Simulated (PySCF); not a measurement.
**Si2NH5Cl2 (SMILES [SiH3]N[SiH](Cl)Cl): levels of theory compared**

Aim: a comparison of 6 runs (HF/STO-3G, HF/3-21G, B3LYP/6-31G*, CAM-B3LYP/6-31G**, PBE0/def2-SVP) of Si2NH5Cl2. 

The calculation is run with PySCF 2.14.0.

## 1. The molecule

Si2NH5Cl2: 10 atoms, total charge 0, spin state singlet. As SMILES, `[SiH3]N[SiH](Cl)Cl`. The shape is that of a PBE0-D4/def2-TZVP optimisation. This is one conformer, not always the lowest.

Bond lengths: Si1–N2 1.736 Å, N2–Si3 1.697 Å, Si3–Cl4 2.045 Å, Si3–Cl5 2.049 Å, Si1–H6 1.486 Å, Si1–H7 1.483 Å, Si1–H8 1.486 Å, N2–H9 1.012 Å, Si3–H10 1.471 Å. Some angles: Si1–N2–Si3 128.0°, N2–Si3–Cl4 110.1°, N2–Si3–Cl5 112.6°, Cl4–Si3–Cl5 106.4°, Si1–N2–H9 116.2°, Si3–N2–H9 115.7°, N2–Si1–H6 111.5°, N2–Si1–H7 106.7°, N2–Si1–H8 110.6°, N2–Si3–H10 109.5°.

## 2. Energy and gradient at HF/STO-3G (run 1)

input.xyz

```xyz
10

Si    -0.432600     1.542700    -0.208200
N      0.595500     0.163700     0.025200
Si     0.144900    -1.469200     0.125200
Cl     1.448900    -2.623800    -0.946900
Cl     0.188300    -2.180200     2.046200
H     -0.446300     2.421700     0.990100
H     -1.797000     1.019900    -0.460600
H      0.028800     2.349600    -1.367400
H      1.573600     0.359600     0.195100
H     -1.220800    -1.635100    -0.395800
```

run.py

```python
import pyscf.grad
from pyscf import gto

mol = gto.M(
    atom='input.xyz',
    max_memory=1860,
    verbose=3,
    basis='sto-3g',
    charge=0,
)

mf = mol.RHF()
mf.conv_tol = 1e-10
mf.kernel()
if not mf.converged:
    mf = mf.newton().run(mf.mo_coeff, mf.mo_occ)

e_final = mf.e_tot
print('E = %.10f Eh' % e_final)
grad = mf.Gradients().kernel()
mf.analyze()
```

Command:

```console
$ OMP_NUM_THREADS=1 python run.py
```

The log of the run:

```text
converged SCF energy = -1537.1785885635
[... 15 lines left out ...]
MO #6   energy= -10.3473813475952  occ= 2
[... 7 lines left out ...]
MO #14  energy= -6.11494606305522  occ= 2
[... 7 lines left out ...]
MO #22  energy= -1.09962861665448  occ= 2
[... 7 lines left out ...]
MO #30  energy= -0.46880465198839  occ= 2
[... 7 lines left out ...]
MO #38  energy= 0.299187656358451  occ= 0
[... 7 lines left out ...]
MO #46  energy= 0.737875090879796  occ= 0
[... 11 lines left out ...]
Dipole moment(X, Y, Z, Debye): -1.40616,  3.31802, -1.05805
```

It took 3.3 s on 1 thread of Arm Neoverse V1, shared host; peak memory 0.12 GiB.

## 3. Energy and gradient at HF/3-21G (run 2)

run.py

```python
from pyscf import gto

mol = gto.M(
    atom='''
Si      -0.432600       1.542700      -0.208200
N        0.595500       0.163700       0.025200
Si       0.144900      -1.469200       0.125200
Cl       1.448900      -2.623800      -0.946900
Cl       0.188300      -2.180200       2.046200
H       -0.446300       2.421700       0.990100
H       -1.797000       1.019900      -0.460600
H        0.028800       2.349600      -1.367400
H        1.573600       0.359600       0.195100
H       -1.220800      -1.635100      -0.395800
''',
    basis='3-21g',
    verbose=4,
    max_memory=1860,
    spin=0,
    charge=0,
)

mf = mol.RHF()
mf.conv_tol = 1e-10
mf.kernel()
if not mf.converged:
    mf = mf.newton().run(mf.mo_coeff, mf.mo_occ)

e_final = mf.e_tot
print(f'total energy: {e_final:.8f} hartree')
grad = mf.nuc_grad_method().kernel()
mf.analyze()
```

Command:

```console
$ OMP_NUM_THREADS=1 python run.py
```

The log of the run:

```text
PySCF version 2.14.0

[... 86 lines left out ...]
MO #1   energy= -104.11257737917   occ= 2
[... 13 lines left out ...]
MO #15  energy= -6.14854000914649  occ= 2
[... 13 lines left out ...]
MO #29  energy= -0.571873666615365 occ= 2
[... 13 lines left out ...]
MO #43  energy= 0.226732574476298  occ= 0
[... 13 lines left out ...]
MO #57  energy= 0.801139960431586  occ= 0
[... 13 lines left out ...]
MO #71  energy= 2.57895139499117   occ= 0
[... 84 lines left out ...]
Dipole moment(X, Y, Z, Debye): -0.82610,  3.18193, -0.86689
```

Wall time 3.6 s (1 thread of Arm Neoverse V1, shared host); peak memory 0.14 GiB.

Runs 3 to 5 aren't shown in full; the table further down has their settings and results.

## 4. Energy and forces at PBE0/def2-SVP (run 6)

input.xyz, as its differences from that of step 2:

```diff
@@ -1,3 +1,3 @@
 10
-
+Cl2H5NSi2
 Si    -0.432600     1.542700    -0.208200
```

input.py

```python
from pyscf import gto, dft

mol = gto.M(
    atom='input.xyz',
    charge=0,
    max_memory=1860,
    basis='def2-svp',
    verbose=4,
)

mf = dft.RKS(mol, xc='pbe0')
mf.grids.level = 5
mf.conv_tol = 1e-10
mf.kernel()
if not mf.converged:
    mf = mf.newton().run(mf.mo_coeff, mf.mo_occ)

energy = mf.e_tot
print('Final energy', energy)
grad = mf.nuc_grad_method().kernel()
mf.analyze()
```

Command:

```console
$ OMP_NUM_THREADS=1 python input.py
```

The log of the run:

```text
PySCF version 2.14.0

[... 105 lines left out ...]
MO #6   energy= -9.53144794881778  occ= 2
[... 20 lines left out ...]
MO #27  energy= -0.480650633843383 occ= 2
[... 20 lines left out ...]
MO #48  energy= 0.254721869015926  occ= 0
[... 20 lines left out ...]
MO #69  energy= 0.767880244006441  occ= 0
[... 20 lines left out ...]
MO #90  energy= 1.35606575339379   occ= 0
[... 20 lines left out ...]
MO #111 energy= 3.20832904576181   occ= 0
[... 124 lines left out ...]
Dipole moment(X, Y, Z, Debye):  0.07010,  1.81631, -0.38177
```

It took 52 s on 1 thread of Arm Neoverse V1, shared host; peak memory 1.1 GiB.

## 5. Overview of the runs

| run | level | integration grid | Cartesian functions | energy (Eh) | dipole moment (D) | HOMO energy (eV) | LUMO energy (eV) | wall time |
| --- | --- | --- | --- | --- | --- | --- | --- | --- |
| 1 | HF/STO-3G | – | no | -1537.178589 | 3.76 | -9.07 | 8.14 | 3.3 s |
| 2 | HF/3-21G | – | no | -1546.569389 | 3.40 | -11.57 | 3.79 | 3.6 s |
| 3 | B3LYP/6-31G* (spherical functions) | 5 | no | -1557.273839 | 2.23 | -7.80 | 0.08 | 56 s |
| 4 | B3LYP/6-31G* (Cartesian functions) | 5 | yes | -1557.284845 | 2.23 | -7.80 | 0.06 | 58 s |
| 5 | CAM-B3LYP/6-31G** (spherical functions) | 5 | no | -1557.224231 | 2.32 | -9.42 | 1.31 | 2 min |
| 6 | PBE0/def2-SVP | 5 | no | -1556.165479 | 1.86 | -8.05 | 0.44 | 52 s |

## 6. Outcome

| quantity | value |
| --- | --- |
| run 6: total energy | -1556.16548 Eh |
| run 6: dipole moment | 1.86 D |
| run 6: HOMO energy | -8.05 eV |
| run 6: LUMO energy | 0.44 eV |
| run 6: HOMO–LUMO gap | 8.49 eV |
| run 6: largest force on an atom | 0.340 eV/Å |

What this shows: The dipole moment (its size) runs from 1.86 D (PBE0/def2-SVP) to 3.76 D (HF/STO-3G). The two ends differ in method and basis. The HOMO–LUMO gap runs from 7.86 eV (B3LYP/6-31G*) to 17.21 eV (HF/STO-3G). Totals of different functionals can't be ranked against each other. In run 1 the basis is minimal, so the values are rough. All runs together took 4.9 min, the longest 2 min.
